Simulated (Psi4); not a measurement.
# A workflow on CH2FNSi (SMILES FC1=N[SiH2]1)

Aim: a structure relaxation (singlet CH2FNSi, MP2/def2-SVPD), then the energy (doublet CH2FNSi+, UMP2/def2-SVPD), then a geometry optimisation (doublet CH2FNSi+, UMP2/def2-SVPD), then a single-point energy (doublet CH2FNSi−, UMP2/def2-SVPD), then a structure relaxation (doublet CH2FNSi−, UMP2/def2-SVPD), then a structure relaxation (doublet CH2FNSi−, UMP2/def2-SVPD) of CH2FNSi. 

The results are computed with Psi4 1.11.

### 1 The molecule

The species is CH2FNSi (6 atoms), meant as a singlet with charge 0. SMILES: `FC1=N[SiH2]1`. The shape is that of a PBE0-D4/def2-TZVP optimisation. The run starts from this shape.

Bond lengths: F1–C2 1.313 Å, C2–N3 1.261 Å, C2–Si4 1.766 Å, N3–Si4 1.801 Å, Si4–H5 1.477 Å, Si4–H6 1.477 Å. Angles: F1–C2–N3 128.8°, F1–C2–Si4 160.4°, N3–C2–Si4 70.8°, C2–N3–Si4 67.8°, C2–Si4–N3 41.4°, C2–Si4–H5 122.2°, C2–Si4–H6 122.2°, N3–Si4–H5 118.8°, N3–Si4–H6 118.8°, H5–Si4–H6 113.7°.

### 2 A geometry optimisation at MP2/def2-SVPD (density fitting, density fitting for correlation) (run 1)

The input, calc.py:

```python
import psi4

psi4.set_memory(1600000000)
psi4.set_num_threads(1)
psi4.core.set_output_file('run.log', False)

geom = psi4.geometry("""
0 1
F      1.423100    -1.608300     0.851500
C      0.513000    -0.815400     0.333600
N     -0.624100    -1.110900    -0.124500
Si    -0.284400     0.654600    -0.233900
H      0.001700     1.243400    -1.557500
H     -0.987300     1.572700     0.684600
units angstrom
symmetry c1
""")

psi4.set_options({
    'basis': 'def2-SVPD',
    'reference': 'rhf',
    'num_frozen_docc': 8,
})

e_tot, wfn = psi4.optimize('mp2', return_wfn=True)
print('E =', round(e_tot, 9))
print(geom.to_string(dtype='xyz', units='Angstrom'))
```

On the command line:

```sh
$ python calc.py
```

run.log:

```text
[...]
  Running in c1 symmetry.
[...]
  Nuclear repulsion =  147.154559357075527
[...]
  Multiplicity = 1
[...]
  Nalpha       = 19
  Nbeta        = 19
[...]
    Number of basis functions: 103
[...]
   @DF-RHF iter   1:  -481.45629452778871   -4.34494e-01   4.16121e-03 ADIIS/DIIS
[...]
   @DF-RHF iter  12:  -481.54746720026952   -5.68434e-14   3.32394e-11 DIIS
[...]
  @DF-RHF Final Energy:  -481.54746720026952
   => Energetics <=
    Nuclear Repulsion Energy =            145.1603333633934767
    One-Electron Energy =                -954.1034280727367332
    Two-Electron Energy =                 327.3956275090737904
    Total Energy =                       -481.5474672002695229
[...]
  -Total Gradient:
     Atom            X                  Y                   Z
    ------   -----------------  -----------------  -----------------
       1        0.000027267030    -0.000114970617     0.000029299502
       2       -0.000075663876     0.000204820316    -0.000064179290
       3        0.000047861374    -0.000018948021     0.000024034756
       4       -0.000007201386    -0.000079656391     0.000008677892
       5        0.000003730171     0.000004429945     0.000001362515
       6        0.000004006687     0.000004324771     0.000000804625
[...]
    Final optimized geometry and variables:
    Molecular point group: c1
    Full point group: C1
    Geometry (in Angstrom), charge = 0, multiplicity = 1:
    F            1.231577826873    -1.154073954064     0.712687655461
    C            0.303681011117    -0.357535962290     0.186441996713
    N           -0.845379508644    -0.672380390396    -0.274149524914
    SI          -0.492829463169     1.138010188918    -0.384479017273
    H           -0.208410456959     1.717400138734    -1.706956552848
    H           -1.197010784575     2.046505896434     0.534377956081
[...]
```

On the terminal:

```text
Some dependencies such as QCElemental have not yet finished migration to pydantic v2. If issues are encountered please downgrade pydantic or upgrade QCElemental as appropriate
	Previous geometry is closer to target in internal coordinates, so using that one.

	Best geometry has RMS(Delta(q)) = 8.20e-06

	Previous geometry is closer to target in internal coordinates, so using that one.

	Best geometry has RMS(Delta(q)) = 2.61e-06

	Previous geometry is closer to target in internal coordinates, so using that one.

	Best geometry has RMS(Delta(q)) = 2.24e-06

	Previous geometry is closer to target in internal coordinates, so using that one.

	Best geometry has RMS(Delta(q)) = 9.22e-07

Optimizer: Optimization complete!
E = -482.138603306
6
0 1 CFH2NSi
F                     1.231577826873    -1.154073954064     0.712687655461
C                     0.303681011117    -0.357535962290     0.186441996713
N                    -0.845379508644    -0.672380390396    -0.274149524914
Si                   -0.492829463169     1.138010188918    -0.384479017273
H                    -0.208410456959     1.717400138734    -1.706956552848
H                    -1.197010784575     2.046505896434     0.534377956081
```

Run time: 18 s. Hardware: 1 thread of Intel Xeon Platinum 8375C at 2.90GHz (Ice Lake), shared host; peak memory 0.29 GiB.

The path in brief:

```tsv
step	energy from the first frame kept (eV)	largest force (eV/Å)
0	0.0000	1.5631
1	-0.0333	0.3865
2	-0.0367	0.1311
3	-0.0372	0.0761
4	-0.0374	0.0250
5	-0.0374	0.0117
```

After the run. Bond lengths: F1–C2 1.331 Å, C2–N3 1.277 Å, C2–Si4 1.788 Å, N3–Si4 1.848 Å, Si4–H5 1.472 Å, Si4–H6 1.472 Å. Angles: F1–C2–N3 128.5°, F1–C2–Si4 159.6°, N3–C2–Si4 72.0°, C2–N3–Si4 66.9°, C2–Si4–N3 41.1°, C2–Si4–H5 122.0°, C2–Si4–H6 122.0°, N3–Si4–H5 118.4°, N3–Si4–H6 118.4°, H5–Si4–H6 114.2°.

### 3 The doublet cation: the energy at UMP2/def2-SVPD (density fitting, density fitting for correlation) (run 2)

The input, ch2fnsi.xyz:

```xyz
6
CH2FNSi
F      1.438306    -1.617366     0.859545
C      0.510409    -0.820828     0.333299
N     -0.638652    -1.135672    -0.127292
Si    -0.286102     0.674719    -0.237622
H     -0.001683     1.254109    -1.560099
H     -0.990283     1.583214     0.681235
```

The input, ch2fnsi.py:

```python
import psi4

psi4.set_memory(1600000000)
psi4.set_num_threads(1)
psi4.set_output_file('output.dat', False)

with open('ch2fnsi.xyz') as f:
    atoms = ''.join(f.readlines()[2:])
m = psi4.geometry('1 2\n' + atoms + 'symmetry c1')

psi4.set_options(dict(basis='def2-SVPD', reference='uhf', num_frozen_docc=8))

result, w = psi4.energy("mp2", return_wfn=True)
print(f'total energy {result:.8f} hartree = {result * 27.211386:.5f} eV')
for k, v in sorted(psi4.core.scalar_variables().items()):
    print(f'{k:45s} {v:18.10f}')
```

On the command line:

```sh
$ python ch2fnsi.py
```

output.dat:

```text
[...]
  Running in c1 symmetry.
[...]
  Nuclear repulsion =  145.160298764124519
[...]
  Multiplicity = 2
[...]
  Nalpha       = 19
  Nbeta        = 18
[...]
    Number of basis functions: 103
[...]
   @DF-UHF iter   1:  -481.09502128140707   -1.96461e-01   4.11632e-03 ADIIS/DIIS
[...]
   @DF-UHF iter  21:  -481.22069214767731   -1.25056e-11   8.71571e-09 DIIS
[...]
   @S^2 Observed:                8.270716666E-01
[...]
  @DF-UHF Final Energy:  -481.22069214767731
   => Energetics <=
    Nuclear Repulsion Energy =            145.1602987641245193
    One-Electron Energy =                -943.8710522928349747
    Two-Electron Energy =                 317.4900613810331720
    Total Energy =                       -481.2206921476773118
  UHF NO Occupations:
  HONO-2 :   17  A 1.9930631
  HONO-1 :   18  A 1.9702246
[...]
 Multipole Moments:
 ------------------------------------------------------------------------------------
     Multipole            Electronic (a.u.)      Nuclear  (a.u.)        Total (a.u.)
 ------------------------------------------------------------------------------------
 L = 1.  Multiply by 2.5417464519 to convert [e a0] to [Debye]
 Dipole X            :          1.8792025           -2.4876432           -0.6084407
 Dipole Y            :         -3.1707724            4.6440112            1.4732388
 Dipole Z            :          1.2944601           -1.7791594           -0.4846993
 Magnitude           :                                                    1.6660030
[...]
```

On the terminal:

```text
total energy -481.76440406 hartree = -13109.47716 eV
CURRENT CORRELATION ENERGY                         -0.5437119100
CURRENT ENERGY                                   -481.7644040577
CURRENT REFERENCE ENERGY                         -481.2206921477
CUSTOM SCS-MP2 CORRELATION ENERGY                  -0.5313697840
CUSTOM SCS-MP2 TOTAL ENERGY                      -481.7520619317
DD SOLVATION ENERGY                                 0.0000000000
HF KINETIC ENERGY                                 480.3468909680
HF POTENTIAL ENERGY                              -961.5675831156
HF TOTAL ENERGY                                  -481.2206921477
HF VIRIAL RATIO                                     2.0018191045
MP2 CORRELATION ENERGY                             -0.5437119100
MP2 DOUBLES ENERGY                                 -0.5437119100
MP2 OPPOSITE-SPIN CORRELATION ENERGY               -0.4039990161
MP2 SAME-SPIN CORRELATION ENERGY                   -0.1397128939
MP2 SINGLES ENERGY                                 -0.0000000000
MP2 TOTAL ENERGY                                 -481.7644040577
NUCLEAR REPULSION ENERGY                          145.1602987641
ONE-ELECTRON ENERGY                              -943.8710522928
PCM POLARIZATION ENERGY                             0.0000000000
PE ENERGY                                           0.0000000000
SCF ITERATION ENERGY                             -481.2206921477
SCF ITERATIONS                                     21.0000000000
SCF TOTAL ENERGY                                 -481.2206921477
SCS-MP2 CORRELATION ENERGY                         -0.5313697840
SCS-MP2 TOTAL ENERGY                             -481.7520619317
TWO-ELECTRON ENERGY                               317.4900613810
```

Wall time 3.6 s (1 thread of Intel Xeon Platinum 8375C at 2.90GHz (Ice Lake), shared host); peak memory 0.22 GiB.

### 4 The doublet cation: a structure relaxation at UMP2/def2-SVPD (density fitting, density fitting for correlation) (run 3)

The input, job.inp:

```
memory 1.6 GB

molecule molecule1 {
  1 2
  F      1.438306    -1.617366     0.859545
  C      0.510409    -0.820828     0.333299
  N     -0.638652    -1.135672    -0.127292
  Si    -0.286102     0.674719    -0.237622
  H     -0.001683     1.254109    -1.560099
  H     -0.990283     1.583214     0.681235
  units angstrom
  symmetry c1
}

set globals {
  basis def2-SVPD
  reference uhf
  geom_maxiter 50
  num_frozen_docc 8
}

e_tot = opt("mp2")
print_variables()
```

On the command line:

```sh
$ psi4 -n 1 job.inp job.out
```

job.out:

```text
[...]
  Running in c1 symmetry.
[...]
  Nuclear repulsion =  145.160298764124519
[...]
  Multiplicity = 2
[...]
  Nalpha       = 19
  Nbeta        = 18
[...]
    Number of basis functions: 103
[...]
   @DF-UHF iter   1:  -481.09502128140730   -1.96461e-01   4.11632e-03 DIIS/ADIIS
[...]
	DF-SCS-MP2 Total Energy (a.u.)     :  -481.75206203750952
	DF-SOS-MP2 Total Energy (a.u.)     :  -481.74589097877225
[...]
   @DF-UHF iter  19:  -481.24039169234527   -3.41061e-13   5.94005e-11 DIIS
[...]
   @S^2 Observed:                7.692237153E-01
[...]
    Orbital Energies [Eh]
    ---------------------
    Alpha Occupied:
       1A    -69.099540     2A    -26.606375     3A    -15.884242
       4A    -11.673513     5A     -6.459890     6A     -4.573013
       7A     -4.568775     8A     -4.567628     9A     -1.921674
      10A     -1.546316    11A     -1.122141    12A     -1.042667
      13A     -0.983602    14A     -0.948717    15A     -0.944229
      16A     -0.822692    17A     -0.801994    18A     -0.721555
      19A     -0.655756
    Alpha Virtual:
      20A     -0.166946    21A     -0.105062    22A     -0.084155
      23A     -0.079688    24A     -0.066920    25A     -0.020937
[...]
  @DF-UHF Final Energy:  -481.24039169234527
   => Energetics <=
    Nuclear Repulsion Energy =            143.4362322412438573
    One-Electron Energy =                -940.4731330969930241
    Two-Electron Energy =                 315.7965091634039254
    Total Energy =                       -481.2403916923452698
  UHF NO Occupations:
  HONO-2 :   17  A 1.9992627
  HONO-1 :   18  A 1.9924056
[...]
	DF-SCS-MP2 Total Energy (a.u.)     :  -481.78269435164844
	DF-SOS-MP2 Total Energy (a.u.)     :  -481.77565634340056
	DF-SCS(N)-MP2 Total Energy (a.u.)  :  -481.49495217263029
[...]
	DF-MP2 Total Energy (a.u.)         :  -481.79677036814411
[...]
```

The script printed:

```text
Optimizer: Optimization complete!
```

It took 65 s on 1 thread of Intel Xeon Platinum 8375C at 2.90GHz (Ice Lake), shared host; peak memory 0.74 GiB.

The path in brief:

```tsv
step	energy from the first frame kept (eV)	largest force (eV/Å)
0	0.0000	7.6570
1	-0.6267	3.6673
2	-0.8577	0.5085
3	-0.8728	0.2301
4	-0.8779	0.1237
5	-0.8802	0.0496
6	-0.8805	0.0418
7	-0.8807	0.0163
8	-0.8807	0.0023
```

After the run. Bond lengths: F1–C2 1.265 Å, C2–N3 1.245 Å, N3–Si4 1.792 Å, Si4–H5 1.462 Å, Si4–H6 1.462 Å. Angles: F1–C2–N3 142.3°, C2–N3–Si4 81.7°, N3–Si4–H5 116.9°, N3–Si4–H6 116.9°, H5–Si4–H6 124.4°. A long bond or contact: C2–Si4 2.030 Å.

[end of part 1 of 2]
